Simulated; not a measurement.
# YCuPb2, relaxed, part 2 of 2

Wanted: the geometry at rest of YCuPb2 (a known structure type filled with other elements, at an estimated volume), relaxing cell and atoms, and its electronic structure there.

DFT, r2SCAN, no spin polarisation, plane waves, PAW. Relaxing cell and atoms. Earlier steps stand in the parts before.

**3. More of the same log**

The log, continued:

```text
SCF iter   8: F=-68660.397132 eV  HF=-68660.397135 eV  |F-HF|=3.36e-6  |Δ(HF+E_count)|=   5.96e-6  Δρ=2.71e-5  dr2=4.25e-6  dr2_τ=1.18e-7  ethr=2.25e-8  ⟨swp⟩=2.0  Hψ=3069  notcnv=0  defer=11
SCF iter   9: F=-68660.397135 eV  HF=-68660.397135 eV  |F-HF|=3.27e-8  |Δ(HF+E_count)|=   6.41e-7  Δρ=6.59e-6  dr2=1.05e-7  dr2_τ=2.41e-9  ethr=6.90e-10  ⟨swp⟩=15.1  Hψ=17000  notcnv=0
SCF 3 converged in 9 iterations: F = -68660.397135 eV  dr2 = 1.05e-7
  Residual-converged pass: ⟨swp⟩=1.0  Hψ=1777  notcnv=0  max |occ|·‖R‖ = 7.0e-9 eV (tolerance 1.0e-8 eV)  dr2=1.05e-7  dr2_τ=2.41e-9  dr2_onsite=2.29e-8  max |Δocc| = 1.2e-10
relax step   3: F+E_penalty+E_count = -68660.39713482 eV  Δ(F+E_penalty+E_count) = -1.212e0 eV  max|allowed force component| = 4.253e-1 eV/Å  Δτ_max = 0.0481 Å  P = +3.197 GPa  Ω = 288.535 Å³  energy of the carried Pulay correction = -8.374e-3 eV  (9 SCF iters, dr2 threshold 8.00e-7 eV, accepted)
[... from here on, the SCF cycles and remarks between the steps are left out ...]
relax step   4: F+E_penalty+E_count = -68660.84383319 eV  Δ(F+E_penalty+E_count) = -4.467e-1 eV  max|allowed force component| = 2.805e-1 eV/Å  Δτ_max = 0.0972 Å  P = +0.809 GPa  Ω = 311.419 Å³  energy of the carried Pulay correction = -1.103e-2 eV  (10 SCF iters, dr2 threshold 8.00e-7 eV, accepted)
relax step   5: F+E_penalty+E_count = -68661.10447695 eV  Δ(F+E_penalty+E_count) = -2.606e-1 eV  max|allowed force component| = 2.113e-2 eV/Å  Δτ_max = 0.1551 Å  P = +0.190 GPa  Ω = 320.919 Å³  energy of the carried Pulay correction = -1.206e-2 eV  (9 SCF iters, dr2 threshold 8.00e-7 eV, accepted)
relax step   6: F+E_penalty+E_count = -68661.14127660 eV  Δ(F+E_penalty+E_count) = -3.680e-2 eV  max|allowed force component| = 5.650e-2 eV/Å  Δτ_max = 0.0821 Å  P = -0.222 GPa  Ω = 325.496 Å³  energy of the carried Pulay correction = -1.255e-2 eV  (9 SCF iters, dr2 threshold 7.97e-7 eV, accepted)
relax step   7: F+E_penalty+E_count = -68661.14330370 eV  Δ(F+E_penalty+E_count) = -2.027e-3 eV  max|allowed force component| = 3.635e-2 eV/Å  Δτ_max = 0.0015 Å  P = -0.101 GPa  Ω = 324.178 Å³  energy of the carried Pulay correction = -1.241e-2 eV  (6 SCF iters, dr2 threshold 4.27e-7 eV, accepted)
relax step   8: F+E_penalty+E_count = -68661.14417012 eV  Δ(F+E_penalty+E_count) = -8.664e-4 eV  max|allowed force component| = 4.400e-4 eV/Å  Δτ_max = 0.0013 Å  P = -0.003 GPa  Ω = 323.115 Å³  energy of the carried Pulay correction = -1.230e-2 eV  (6 SCF iters, dr2 threshold 1.31e-7 eV, accepted)
relax step   9: F+E_penalty+E_count = -68661.17214981 eV  Δ(F+E_penalty+E_count) = -2.798e-2 eV  max|allowed force component| = 2.711e-4 eV/Å  Δτ_max = 0.0000 Å  P = +0.085 GPa  Ω = 323.115 Å³  stress off target by 1.25e-1 GPa  SCF on the basis re-selected at this cell (its energy is not comparable with the rows above)  (9 SCF iters)
relax step  10: F+E_penalty+E_count = -68661.17300306 eV  Δ(F+E_penalty+E_count) = -8.532e-4 eV  max|allowed force component| = 4.510e-3 eV/Å  Δτ_max = 0.0091 Å  P = +0.012 GPa  Ω = 323.929 Å³  energy of the carried Pulay correction = -8.907e-5 eV  (8 SCF iters, dr2 threshold 3.93e-8 eV, accepted)
relax step  11: F+E_penalty+E_count = -68661.17312434 eV  Δ(F+E_penalty+E_count) = -1.213e-4 eV  max|allowed force component| = 5.223e-3 eV/Å  Δτ_max = 0.0087 Å  P = +0.012 GPa  Ω = 323.924 Å³  energy of the carried Pulay correction = -9.124e-5 eV  (10 SCF iters, accepted)
iter 1 solved again at ethr=5.40e-8 eV; its pass at ethr=3.10e-3 eV (dr2=6.26e-5 eV) is discarded
SCF iter   1: F=-68661.173300 eV  HF=-68661.173327 eV  |F-HF|=2.66e-5  |Δ(HF+E_count)|=         —  Δρ=4.35e-5  dr2=1.58e-7  dr2_τ=2.08e-7  ethr=5.40e-8  ⟨swp⟩=4.0  Hψ=12068  notcnv=0
preconditioner: auto → LDOS  [metal: Δε(μ)=0.014 eV  Ē_g=11.671 eV  σ=0.103 eV  W_gap=0.03  n_scr=50 (ndim 8)  ℏωp=18.9 eV  f_vac=0.226  D(μ)=6.24/eV (n_scr^D=38)  β→1.0]
SCF iter   2: F=-68661.173228 eV  HF=-68661.173228 eV  |F-HF|=3.12e-7  |Δ(HF+E_count)|=   9.84e-5  Δρ=1.00e-5  dr2=2.09e-7  dr2_τ=9.74e-10  ethr=1.36e-10  ⟨swp⟩=3.2  Hψ=3675  notcnv=0
SCF iter   3: F=-68661.173228 eV  HF=-68661.173228 eV  |F-HF|=3.27e-7  |Δ(HF+E_count)|=   4.52e-8  Δρ=1.15e-5  dr2=2.51e-7  dr2_τ=1.39e-9  ethr=1.36e-10  ⟨swp⟩=2.0  Hψ=3106  notcnv=0
SCF iter   4: F=-68661.173228 eV  HF=-68661.173228 eV  |F-HF|=6.93e-9  |Δ(HF+E_count)|=   5.75e-8  Δρ=1.79e-6  dr2=6.59e-9  dr2_τ=1.83e-10  ethr=1.36e-10  ⟨swp⟩=2.0  Hψ=3008  notcnv=0
SCF iter   5: F=-68661.173228 eV  HF=-68661.173228 eV  |F-HF|=8.59e-10  |Δ(HF+E_count)|=  1.02e-10  Δρ=5.76e-7  dr2=6.60e-10  dr2_τ=8.96e-12  ethr=5.68e-12  ⟨swp⟩=2.0  Hψ=2128  notcnv=0
SCF iter   6: F=-68661.173228 eV  HF=-68661.173228 eV  |F-HF|=2.91e-11  |Δ(HF+E_count)|=  2.18e-10  Δρ=9.20e-8  dr2=2.01e-11  dr2_τ=1.01e-12  ethr=1.00e-12  ⟨swp⟩=7.5  Hψ=9569  notcnv=0
SCF 12 converged in 6 iterations: F = -68661.173228 eV  dr2 = 2.01e-11
relax step  12: F+E_penalty+E_count = -68661.17322810 eV  Δ(F+E_penalty+E_count) = -1.038e-4 eV  max|allowed force component| = 5.195e-3 eV/Å  Δτ_max = 0.0000 Å  P = +0.012 GPa  Ω = 323.924 Å³  stress off target by 1.90e-2 GPa  SCF on the basis re-selected at this cell (its energy is not comparable with the rows above)  (6 SCF iters)
basis re-selected at this cell: Δ(F+E_penalty+E_count) = -1.038e-4 eV, ΔP = +0.000 GPa vs the last step (what re-selecting the basis moved, of the pressure what is left beyond the Pulay correction that the steps carried, after the strain that the cell walked since its last selection, with what the two solves' SCF thresholds leave and, on support functions, any second-order correction that the steps lacked; it is no measure of the basis error at this ecutwfc). This SCF's stress stands 1.90e-2 GPa from its target on what of the cell is left free (relax.cell.stress_tol is 5.00e-2 GPa) and its largest allowed force component is 5.19e-3 eV/Å (relax.f_tol is 3.00e-2 eV/Å): within both
SCF converged after 6 iterations
Free energy (F): -68661.173228 eV
Harris-Foulkes:  -68661.173228 eV  (|F-HF|=2.91e-11)
Internal energy: -68660.949876 eV  (E = F + TS)
E sigma→0 (E₀):  -68661.061552 eV
Entropy (-TS):   -0.223352 eV (-27.919 meV/atom)
Fermi energy:    5.788596 eV
--- Per-component energies (eV) ---
  E_band       = -1961.198122
  E_kinetic    = 2369.788068
  E_local      = -20853.493712  (includes V_loc(G=0)·N_el)
  E_nonlocal   = 2312.786640
  E_hartree    = 8949.309257
  E_xc         = -1323.097775
  E_vxc        = -1258.629304  (∫ρ·V_xc dr)
  E_paw        = -50808.253987  (= ΣΔE_a)
  E_vpaw       = -2516.247779  (= ΣTr[D̂ρ^β])
  E_aug_tail   = 0.000376  (compensation charges beyond the density's cutoff)
  E_vtau       = 85.978670  (kinetic-family band-sum trace: ∫τ·v_τ [+ j·A + Jᵃ·Aᵃ] dr)
  E_ewald      = -9310.940631
  E_core_change = 2.951887  (= ΣΔE_core)
  E_smearing   = -0.223352  (= −TS)
  E_closure    = -0.000000  (closes the sum)
  Σ components = -68661.173228   (vs F -68661.173228, Δ=0.00e0)
--- Forces (eV/Å), atoms counted from 1 ---
  atom   1  Y     -0.00000000    -0.00000000     0.00000000
  atom   2  Y      0.00000000    -0.00000000     0.00000000
  atom   3  Pb    -0.00000000    -0.00000000     0.00519474
  atom   4  Pb     0.00000000     0.00000000     0.00519474
  atom   5  Pb    -0.00000000    -0.00000000    -0.00519474
  atom   6  Pb    -0.00000000     0.00000000    -0.00519474
  atom   7  Cu     0.00000000     0.00000000     0.00000000
  atom   8  Cu     0.00000000     0.00000000     0.00000000
  max |Σ_I F_I| component: 3.70e-17 eV/Å
--- Stress (GPa, compression-positive) ---
        0.018968      -0.000000       0.000000
        0.000000       0.018968       0.000000
        0.000000       0.000000      -0.002419
  P = ⅓ Tr σ = 0.0118 GPa (0.118 kbar)
--- Band table (eV; the first three rows and the last of 24) ---
  k-point 0: bands = ["-109.8214", "-109.8214", "-65.8378", "-65.8378", "-65.5993", "-65.5993", "-65.5993", "-65.5993", "-39.4748", "-39.4748", "-18.9359", "-18.9359", "-18.7646", "-18.7646", "-18.7646", "-18.7646", "-11.6429", "-11.6429", "-11.6421", "-11.6421", "-11.6253", "-11.6000", "-11.5786", "-11.5786", "-11.5781", "-11.5781", "-11.5653", "-11.5397", "-11.5009", "-11.5009", "-11.5001", "-11.5001", "-11.4055", "-11.4055", "-11.4044", "-11.4044", "-4.5901", "-4.4579", "-2.1290", "-1.6816", "2.6431", "3.0996", "3.0996", "3.5026", "3.5026", "3.5203", "3.5203", "3.5793", "3.7234", "3.8610", "3.8610", "3.8630", "3.8630", "4.1128", "4.1128", "4.1297", "4.9849", "5.7760", "6.9544", "6.9544", "7.3724", "7.3724", "7.4268", "7.4268", "7.5228", "7.5228", "7.6934", "7.9791", "9.1869", "9.4392"]
  k-point 1: bands = ["-109.8214", "-109.8214", "-65.8378", "-65.8378", "-65.5993", "-65.5993", "-65.5993", "-65.5993", "-39.4748", "-39.4748", "-18.9359", "-18.9359", "-18.7646", "-18.7646", "-18.7646", "-18.7646", "-11.6427", "-11.6427", "-11.6423", "-11.6423", "-11.6206", "-11.6088", "-11.5785", "-11.5785", "-11.5782", "-11.5782", "-11.5564", "-11.5445", "-11.5007", "-11.5007", "-11.5003", "-11.5003", "-11.4053", "-11.4053", "-11.4047", "-11.4047", "-4.5595", "-4.4937", "-2.0219", "-1.7993", "2.8914", "3.1486", "3.1486", "3.2910", "3.2910", "3.4070", "3.7372", "3.7748", "3.7748", "3.8405", "3.8617", "3.8617", "3.8624", "3.8624", "4.0118", "4.0118", "5.3143", "5.6581", "7.0808", "7.0808", "7.3216", "7.3216", "7.4225", "7.4225", "7.4364", "7.4364", "7.7458", "7.8813", "9.3717", "9.4688"]
  k-point 2: bands = ["-109.8214", "-109.8214", "-65.8378", "-65.8378", "-65.5993", "-65.5993", "-65.5993", "-65.5993", "-39.4747", "-39.4747", "-18.9357", "-18.9356", "-18.7656", "-18.7656", "-18.7644", "-18.7644", "-11.6424", "-11.6417", "-11.6393", "-11.6383", "-11.6225", "-11.5993", "-11.5901", "-11.5866", "-11.5770", "-11.5765", "-11.5575", "-11.5362", "-11.5031", "-11.5023", "-11.4999", "-11.4994", "-11.4121", "-11.4111", "-11.4064", "-11.4052", "-4.5051", "-4.3699", "-2.2020", "-1.7820", "2.6536", "3.1026", "3.1201", "3.1265", "3.5052", "3.5169", "3.5632", "3.6220", "3.7597", "3.8600", "3.8627", "3.8642", "3.8665", "4.0811", "4.1522", "4.7076", "4.9612", "6.0297", "6.1989", "6.6231", "6.7498", "7.0206", "7.4025", "7.6000", "7.6421", "7.7965", "7.9063", "8.2836", "9.1005", "9.6005"]
  k-point 23: bands = ["-109.8214", "-109.8214", "-65.8378", "-65.8378", "-65.5993", "-65.5993", "-65.5993", "-65.5993", "-39.4744", "-39.4744", "-18.9336", "-18.9336", "-18.7685", "-18.7685", "-18.7685", "-18.7685", "-11.6449", "-11.6449", "-11.6067", "-11.6067", "-11.5862", "-11.5862", "-11.5752", "-11.5746", "-11.5617", "-11.5617", "-11.5616", "-11.5616", "-11.5241", "-11.5238", "-11.5041", "-11.5041", "-11.4981", "-11.4981", "-11.4112", "-11.4108", "-3.2106", "-3.2106", "-2.9939", "-2.9939", "2.5252", "2.5759", "2.6665", "2.6665", "3.4247", "3.4247", "3.5850", "3.7695", "3.8263", "3.8263", "3.8743", "3.8760", "3.9112", "3.9112", "4.0813", "4.0813", "5.6476", "5.6476", "6.2621", "6.3560", "6.3560", "6.6416", "7.3884", "7.4182", "7.6385", "7.6385", "8.1612", "8.1612", "8.8291", "8.8291"]
--- Relaxed structure (10 steps of the walk, 10 accepted, 2 SCFs on fresh bases) ---
  F+E_penalty+E_count = -68661.17322810 eV   max|allowed force component| = 5.195e-3 eV/Å   (the final SCF, on the basis selected at the relaxed cell)
  cell:  # Å, volume = 323.9239 Å³
    - [2.62581050769226, 4.5480372103712225, 0.0]
    - [-2.62581050769226, 4.5480372103712225, 0.0]
    - [0.0, 0.0, 13.562057057250971]
  atoms:
    - { symbol: Y, position: [-3.3535728447692265e-17, 2.1108061045577164e-17, 3.298233582385772e-20] }
    - { symbol: Y, position: [-3.3535728447692265e-17, 2.1108061045577164e-17, 0.5] }
    - { symbol: Pb, position: [0.3333333333333333, 0.3333333333333333, 0.06273356545401465] }
    - { symbol: Pb, position: [0.6666666666666667, 0.6666666666666667, 0.5627335654540148] }
    - { symbol: Pb, position: [0.3333333333333333, 0.3333333333333333, 0.43726643454598535] }
    - { symbol: Pb, position: [0.6666666666666667, 0.6666666666666667, 0.9372664345459852] }
    - { symbol: Cu, position: [0.3333333333333333, 0.3333333333333333, 0.25] }
    - { symbol: Cu, position: [0.6666666666666667, 0.6666666666666667, 0.75] }
--- Löwdin populations: 8 sites ---
  site symbol       q [e]
     0      Y     10.3515
     1      Y     10.3515
     2     Pb     14.3954
     3     Pb     14.3954
     4     Pb     14.3954
     5     Pb     14.3954
     6     Cu     18.7121
     7     Cu     18.7121
  spilling = 0.002510 (of n_electrons = 116.000000)
--- Bader charges: 8 sites ---
  site symbol  charge [e]  shift [e]
     0      Y      1.4993     0.0000
     1      Y      1.4993     0.0000
     2     Pb     -0.7112     0.0009
     3     Pb     -0.7111     0.0009
     4     Pb     -0.7112     0.0009
     5     Pb     -0.7112     0.0009
     6     Cu     -0.0770     0.0019
     7     Cu     -0.0770     0.0019
  estimated error of the sums over rays = 5.6e-4 e
```

It took 9.1 min on 2 threads of Arm Neoverse V1, shared host; peak memory 1.5 GiB.

Relaxation path:

| step | energy from step 1 (eV/cell) | largest force component (eV/Å) | pressure (GPa) | volume (Å³) |
| --- | --- | --- | --- | --- |
| 1 | 0.0000 | 1.2950 | 19.81 | 227.42 |
| 2 | -2.6323 | 0.8191 | 9.22 | 256.92 |
| 3 | -3.8443 | 0.4253 | 3.20 | 288.54 |
| 4 | -4.2910 | 0.2805 | 0.81 | 311.42 |
| 5 | -4.5517 | 0.0211 | 0.19 | 320.92 |
| 6 | -4.5885 | 0.0565 | -0.22 | 325.50 |
| 7 | -4.5905 | 0.0363 | -0.10 | 324.18 |
| 8 | -4.5913 | 0.0004 | 0.00 | 323.12 |
| 9 | -4.6193 | 0.0003 | 0.08 | 323.12 |
| 10 | -4.6202 | 0.0045 | 0.01 | 323.93 |
| 11 | -4.6203 | 0.0052 | 0.01 | 323.92 |
| 12 | -4.6204 | 0.0052 | 0.01 | 323.92 |

Step 1 is the start. Steps 9, 12 repeat the geometry before on a plane-wave basis chosen anew for that cell, so the energy can jump there without any move; the table keeps such jumps.

| input's cell | before | after | change |
| --- | --- | --- | --- |
| a (Å) | 4.336 | 5.252 | +21.1 % |
| b (Å) | 4.336 | 5.252 | +21.1 % |
| c (Å) | 13.971 | 13.562 | -2.9 % |
| volume (Å³/atom) | 28.43 | 40.49 | +42.4 % |

The largest move, 0.38 Å, apart from the change of the cell, is shared by several atoms, Pb6 among them.

**4. Density of states**

Counts of states in windows (eV from the Fermi level; tetrahedra), total and projected:

| from | to | total | Cu d | Pb s | Pb p | Y d |
| --- | --- | --- | --- | --- | --- | --- |
| -8.0 | -7.0 | 0.71 | 0.01 | 0.58 | 0.05 | 0.04 |
| -7.0 | -6.0 | 0.00 | 0.00 | 0.00 | 0.00 | 0.00 |
| -6.0 | -5.0 | 0.00 | 0.00 | 0.00 | 0.00 | 0.00 |
| -5.0 | -4.0 | 0.00 | 0.00 | 0.00 | 0.00 | 0.00 |
| -4.0 | -3.0 | 3.71 | 0.90 | 0.03 | 1.93 | 0.29 |
| -3.0 | -2.0 | 11.64 | 7.41 | 0.14 | 2.99 | 0.63 |
| -2.0 | -1.0 | 16.63 | 11.14 | 0.11 | 3.52 | 1.01 |
| -1.0 | 0.0 | 3.88 | 0.14 | 0.17 | 1.86 | 1.16 |
| 0.0 | 1.0 | 6.35 | 0.11 | 0.21 | 3.47 | 1.94 |
| 1.0 | 2.0 | 9.33 | 0.04 | 0.11 | 1.36 | 6.91 |

The bands computed are complete only to about 3.0 eV above the Fermi level.

**5. How the electrons are shared**

Gathered by element (positive charge: electrons given up): Löwdin charges also hold the electrons that the projection spills.

| element | atoms | Bader charge (e) | Bader volume (Å³) | Löwdin charge (e) |
| --- | --- | --- | --- | --- |
| Y | 2 | +1.50 | 23.8 | +0.65 |
| Pb | 4 | -0.71 | 46.8 | -0.39 |
| Cu | 2 | -0.08 | 38.4 | +0.29 |

Löwdin charges rest on a small set of atomic orbitals that misses 0.3 % of the electrons, so they need not add up to the cell's charge and can differ from Bader's even in sign.

**6. Maps of the fields**

Maps in the plane spanned by b and c at height 0.667 along a (axes of the input's cell), one cell: b runs left to right (16 points from zero), c bottom to top (26 points), 90° apart. Inside the augmentation spheres the fields are the smooth ones.

Valence density. Ten steps from '0' (0.00 e/Å³) to '9' (32.60 e/Å³), finer at the low end (step k begins (100^(k/10) - 1)/99 of the way up):
```
0000000124665310
0000000135675310
0000000013443210
0000000001111100
0000000001232100
0000000015996200
0000000015996200
0000000001232100
0000000001111100
0000000013443210
0000000135675310
0000000124665310
0000000012332110
0011000000000000
0000000000000000
0000000000000000
0000000000000000
0000000000000000
0000000000000000
0000000000000000
0000000000000000
0000000000000000
0000000000000000
0000000000000000
0011000000000000
0000000012332110
```

ELF. Ten even steps from '0' (0.00) to '9' (0.74):
```
4211135553001445
5210145552001455
4200135545444555
2100123455445554
2000012222222222
2000012223894222
2000012223894222
2000012222222222
2100123455445554
4200135545444555
5210145552001455
4211135553001445
4332335545555455
4555544444555444
5666654222222223
4566543100000012
2344432100000001
2233221000000001
2222221000000001
2222221000000001
2233221000000001
2344432100000001
4566543100000012
5666654222222223
4555544444555444
4332335545555455
```

Atoms within 0.2 Å of the plane, in fractions of b and c: Pb at (0.67, 0.56), Pb at (0.67, 0.94), Cu at (0.67, 0.75).

At the density minimum on some short contacts:

| contact | length (Å) | minimum at (fraction) | density (e/Å³) | ELF |
| --- | --- | --- | --- | --- |
| Pb3–Cu7 | 2.540 | 0.55 | 0.395 | 0.28 |

```
fraction  Pb3–Cu7
     0.2     4.43
     0.3     1.76
     0.4    0.697
     0.5    0.416
     0.6    0.437
     0.7     1.32
     0.8      7.7
```

(Smooth valence density in e/Å³ at fractions of each contact.)

**7. Results**

This closing draws on all 2 parts.

```
                                                 quantity                                                                       value
                                                    moves                                                                           9
                                            energy gained                                                              574.0 meV/atom
                                             largest move                                                                 0.38 Å (Pb)
                     space group (0.01 Å), before / after                                                         P6_3/mmc / P6_3/mmc
                                                     cell  a = 5.252 Å, b = 5.252 Å, c = 13.562 Å, α = 90.00°, β = 90.00°, γ = 60.00°
                                                   volume                                                     40.49 Å³/atom (+42.4 %)
                                      pressure at the end                                                                    0.01 GPa
                                                character                                                                       metal
density of states, mean within 0.25 eV of the Fermi level                                                         6.2 per eV per cell
                                            Bader charges                                               Y +1.50, Pb -0.71, Cu -0.08 e
```

What this shows: The volume grew by 42.4 %, and the largest move of an atom is 0.38 Å apart from the change of the cell; the energy fell by 574.0 meV per atom. The shape changed more than that tells: the edges moved by +21, +21, -3 %. The run held to 24 symmetry operations, so a lower structure without them is not ruled out. Bands cross the Fermi level: a metal; within 0.25 eV of the Fermi level the density of states averages 6.2 per eV per cell, mostly Pb p (52 %) and Y d (32 %). By Bader's partition Y gives up most (+1.50 e) and Pb takes most (-0.71 e).
